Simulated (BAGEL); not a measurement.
**RI-MP2/6-311+G(d,p) (density fitting with qzvpp-jkfit) run of B2NH5O (SMILES BOBN)**

Aim: the energy change on altering one bond length of B2NH5O at RI-MP2/6-311+G** (density fitting with qzvpp-jkfit), from 2 runs. 

The calculation is run with BAGEL 1.2.2.

1 further run of the same task is left out (set aside as unsound or not needed). Runs told in other sessions of the task aren't counted.

## 1. Starting point

B2NH5O: 9 atoms, total charge 0, spin state singlet. As SMILES, `BOBN`. The shape is that of a GFN2-xTB optimisation. This is one conformer, not always the lowest.

Bond lengths: B1–O2 1.295 Å, O2–B3 1.322 Å, B3–N4 1.403 Å, B1–H5 1.185 Å, B1–H6 1.185 Å, B3–H7 1.177 Å, N4–H8 1.005 Å, N4–H9 1.002 Å. Angles: B1–O2–B3 178.8°, O2–B3–N4 120.4°, O2–B1–H5 120.0°, O2–B1–H6 119.9°, O2–B3–H7 120.1°, N4–B3–H7 119.5°, B3–N4–H8 122.6°, B3–N4–H9 123.8°, H5–B1–H6 120.1°, H8–N4–H9 113.6°.

## 2. A single-point energy at RI-MP2/6-311+G(d,p) (density fitting with qzvpp-jkfit)

Input file input.json:

```json
{ "bagel": [

{
  "title": "molecule",
  "basis": "6-311+gss.json",
  "df_basis": "qzvpp-jkfit",
  "angstrom": true,
  "geometry": [
    { "atom": "B", "xyz": [   -0.554830,    1.774420,    0.183280 ] },
    { "atom": "O", "xyz": [   -0.246110,    0.526480,    0.337160 ] },
    { "atom": "B", "xyz": [    0.079630,   -0.748010,    0.469550 ] },
    { "atom": "N", "xyz": [    0.590370,   -1.467420,   -0.621680 ] },
    { "atom": "H", "xyz": [   -1.652690,    2.076220,   -0.143520 ] },
    { "atom": "H", "xyz": [    0.259820,    2.612800,    0.374500 ] },
    { "atom": "H", "xyz": [   -0.057600,   -1.287220,    1.506670 ] },
    { "atom": "H", "xyz": [    0.726140,   -1.053970,   -1.527620 ] },
    { "atom": "H", "xyz": [    0.855280,   -2.433300,   -0.578330 ] }
  ]
},
{
  "title": "hf"
},
{
  "title": "mp2",
  "ncore": 4
}

]}
```

The basis set 6-311+G** is read from a file made from the Basis Set Exchange's data (not shown).

Launch:

```console
$ BAGEL_NUM_THREADS=1 BAGEL input.json > input.out
```

Log:

```text
* using 1 threads per process

  ===============================================================
  ===============================================================

  *** Geometry ***

  { "atom" : "B", "xyz" : [     -1.048477,      3.353168,      0.346349 ] },
  { "atom" : "O", "xyz" : [     -0.465080,      0.994903,      0.637140 ] },
  { "atom" : "B", "xyz" : [      0.150479,     -1.413534,      0.887321 ] },
  { "atom" : "N", "xyz" : [      1.115638,     -2.773022,     -1.174805 ] },
  { "atom" : "H", "xyz" : [     -3.123131,      3.923487,     -0.271213 ] },
  { "atom" : "H", "xyz" : [      0.490989,      4.937476,      0.707702 ] },
  { "atom" : "H", "xyz" : [     -0.108848,     -2.432493,      2.847194 ] },
  { "atom" : "H", "xyz" : [      1.372206,     -1.991715,     -2.886783 ] },
  { "atom" : "H", "xyz" : [      1.616245,     -4.598271,     -1.092885 ] },

  Number of auxiliary basis functions:      394

  Since a DF basis is specified, we compute 2- and 3-index integrals:
    o Being stored without compression. Storage requirement is 0.044 GB

  Number of basis functions:      118
  Number of electrons      :       30

    * METHOD: MOLECULE                             0.20

  *** RHF ***

  === Nuclear Repulsion ===
   102.5395877328

      * DIIS with orbital gradients will be used.

  === RHF iteration (6-311+gss.json) ===
      0       -181.40235960          0.03046153           0.05
      1       -181.63712258          0.01975542           0.05
      2       -181.75982296          0.00182057           0.05
      3       -181.76172661          0.00072164           0.05
      4       -181.76191070          0.00010484           0.05
      5       -181.76191741          0.00001972           0.05
      6       -181.76191767          0.00000668           0.05
      7       -181.76191770          0.00000133           0.05
      8       -181.76191770          0.00000037           0.05
      9       -181.76191770          0.00000016           0.05
     10       -181.76191770          0.00000005           0.05
     11       -181.76191770          0.00000002           0.05
     12       -181.76191770          0.00000001           0.05
    * SCF iteration converged.

    * Permanent dipole moment:
           (   -0.245421,     0.462370,     0.402193) a.u.

    * METHOD: HF                                   0.86

  *** RHF ***

  === Nuclear Repulsion ===
   102.5395877328

      * DIIS with orbital gradients will be used.

  === RHF iteration (6-311+gss.json) ===
      0       -181.76191770          0.00000000           0.05
    * SCF iteration converged.

    * Permanent dipole moment:
           (   -0.245421,     0.462370,     0.402193) a.u.

  === DF-MP2 calculation ===

    * freezing 4 orbitals
    * 3-index integral transformation done
    * assembly done

      MP2 correlation energy:   -0.5540280723      0.05

      MP2 total energy:       -182.3159457721

    * METHOD: MP2                                  0.18

  ===============================================================
```

Wall time 1.4 s (1 thread of Arm Neoverse V1, shared host).

## 3. The distorted shape

Input file calc.json:

```json
{ "bagel": [

{
  "title": "molecule",
  "basis": "6-311+gss.json",
  "df_basis": "qzvpp-jkfit",
  "angstrom": true,
  "geometry": [
    { "atom": "B", "xyz": [      -0.677025,       1.648666,       0.154598 ] },
    { "atom": "O", "xyz": [      -0.368305,       0.400726,       0.308478 ] },
    { "atom": "B", "xyz": [      -0.042565,      -0.873764,       0.440868 ] },
    { "atom": "N", "xyz": [       0.468175,      -1.593174,      -0.650362 ] },
    { "atom": "H", "xyz": [      -1.774885,       1.950466,      -0.172202 ] },
    { "atom": "H", "xyz": [       0.259820,       2.612800,       0.374500 ] },
    { "atom": "H", "xyz": [      -0.179795,      -1.412974,       1.477988 ] },
    { "atom": "H", "xyz": [       0.603945,      -1.179724,      -1.556302 ] },
    { "atom": "H", "xyz": [       0.733085,      -2.559054,      -0.607012 ] }
  ]
},

{
  "title": "hf"
},

{
  "title": "mp2",
  "ncore": 4
}

]}
```

The basis set 6-311+G** is read from a file made from the Basis Set Exchange's data (not shown).

Launch:

```console
$ BAGEL_NUM_THREADS=1 BAGEL calc.json > calc.out
```

Log:

```text
* using 1 threads per process

  ===============================================================
  ===============================================================

  *** Geometry ***

  { "atom" : "B", "xyz" : [     -1.279392,      3.115527,      0.292148 ] },
  { "atom" : "O", "xyz" : [     -0.695996,      0.757262,      0.582939 ] },
  { "atom" : "B", "xyz" : [     -0.080436,     -1.651175,      0.833120 ] },
  { "atom" : "N", "xyz" : [      0.884723,     -3.010663,     -1.229006 ] },
  { "atom" : "H", "xyz" : [     -3.354047,      3.685847,     -0.325415 ] },
  { "atom" : "H", "xyz" : [      0.490989,      4.937476,      0.707702 ] },
  { "atom" : "H", "xyz" : [     -0.339763,     -2.670134,      2.792993 ] },
  { "atom" : "H", "xyz" : [      1.141291,     -2.229355,     -2.940985 ] },
  { "atom" : "H", "xyz" : [      1.385330,     -4.835911,     -1.147086 ] },

  Number of auxiliary basis functions:      394

  Since a DF basis is specified, we compute 2- and 3-index integrals:
    o Being stored without compression. Storage requirement is 0.044 GB

  Number of basis functions:      118
  Number of electrons      :       30

    * METHOD: MOLECULE                             0.21

  *** RHF ***

  === Nuclear Repulsion ===
   102.0347141634

      * DIIS with orbital gradients will be used.

  === RHF iteration (6-311+gss.json) ===
      0       -181.39025908          0.03049504           0.05
      1       -181.62661914          0.01982822           0.06
      2       -181.75069416          0.00183675           0.06
      3       -181.75268130          0.00072917           0.06
      4       -181.75287168          0.00010808           0.05
      5       -181.75287898          0.00001996           0.06
      6       -181.75287926          0.00000682           0.05
      7       -181.75287929          0.00000146           0.05
      8       -181.75287929          0.00000042           0.05
      9       -181.75287929          0.00000018           0.05
     10       -181.75287929          0.00000006           0.06
     11       -181.75287929          0.00000002           0.06
     12       -181.75287929          0.00000001           0.06
    * SCF iteration converged.

    * Permanent dipole moment:
           (   -0.155766,     0.588419,     0.426771) a.u.

    * METHOD: HF                                   0.90

  *** RHF ***

  === Nuclear Repulsion ===
   102.0347141634

      * DIIS with orbital gradients will be used.

  === RHF iteration (6-311+gss.json) ===
      0       -181.75287929          0.00000000           0.05
    * SCF iteration converged.

    * Permanent dipole moment:
           (   -0.155766,     0.588420,     0.426771) a.u.

  === DF-MP2 calculation ===

    * freezing 4 orbitals
    * 3-index integral transformation done
    * assembly done

      MP2 correlation energy:   -0.5543559601      0.06

      MP2 total energy:       -182.3072352511

    * METHOD: MP2                                  0.20

  ===============================================================
```

Wall time 1.5 s (1 thread of Arm Neoverse V1, shared host).

## 4. Outcome

At RI-MP2/6-311+G** (density fitting with qzvpp-jkfit), 4 core orbitals frozen:

| quantity | value |
| --- | --- |
| first shape: total energy | -182.31595 Eh |
| first shape: correlation energy (4 core orbitals frozen) | -554.0 mEh |
| distorted shape: total energy | -182.30724 Eh |
| distorted shape: correlation energy (4 core orbitals frozen) | -554.4 mEh |
| energy change with the B1–H6 bond stretched from 1.185 to 1.362 Å | 0.237 eV |

What this shows: With the B1–H6 bond stretched from 1.185 to 1.362 Å the energy rises by 0.24 eV (22.9 kJ/mol). The first shape isn't relaxed at this level, so the change isn't measured from a minimum.
